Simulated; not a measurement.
# IrRu under changes of volume

One of the cells (14.828 Å³/atom); the others are scaled copies at fixed shape and fractional positions:

```
CELL_PARAMETERS angstrom
2.75769 0.00000 0.00000
0.00000 2.75769 0.00000
0.00000 0.00000 3.89974
ATOMIC_POSITIONS crystal
Ru 0.00000 0.00000 0.00000
Ir 0.50000 0.50000 0.50000
```

The cell was built by a generator and needn't be a form met in nature.

| Property | Result |
| --- | --- |
| Program | unnamed code |
| Functional | PBE |
| Potentials or basis | all-electron LAPW, scalar-relativistic |
| Cutoff | 293 eV (chosen from the basis error) |
| Basis error allowed | 0.0005 eV/atom |
| k mesh | 10 × 10 × 7 |
| Occupations | fermi-dirac, width 0.05 eV |
| Spin | no spin polarisation |

```tsv
volume (Å³/atom)	energy over the lowest point (meV/atom)	pressure (GPa)
13.939	1.44	4.4
14.235	0.00	-2.6
14.532	10.82	-8.8
14.828	32.45	-14.3
15.125	?	?
15.422	103.05	-23.3
15.718	149.86	-27.0
```

Problem. What does the run at 15.125 Å³/atom give?

Solution. Energy over the lowest point 63.57 meV/atom; pressure -19.1 GPa.

Worked out: A Birch-Murnaghan fit of order 3 (a polynomial in V^(-2/3)) to the other rows has its minimum at 14.12 Å³/atom with B0 = V·E''(V) = 330 GPa and B' = 5.0 at fixed shape and positions, which overstates the stiffness. It gives 63.55 meV/atom at 15.125 Å³/atom, against the run's 63.57, and -dE/dV = -19.2 GPa, against -19.1.

Energies are extrapolated to zero smearing.

Time and hardware: 7 timed runs behind this (PBE single point; inputs of 2 atoms) needed 43 to 49 s of wall time each (median 47 s), on one thread of Arm Neoverse V1. Launch command: `dft run input.yaml --threads 1 --pin off --max-ram 3072MiB --backend cpu --events-out ev --progress --plain --runs-dir out`. The hosts were shared with other jobs. The program was a development build.
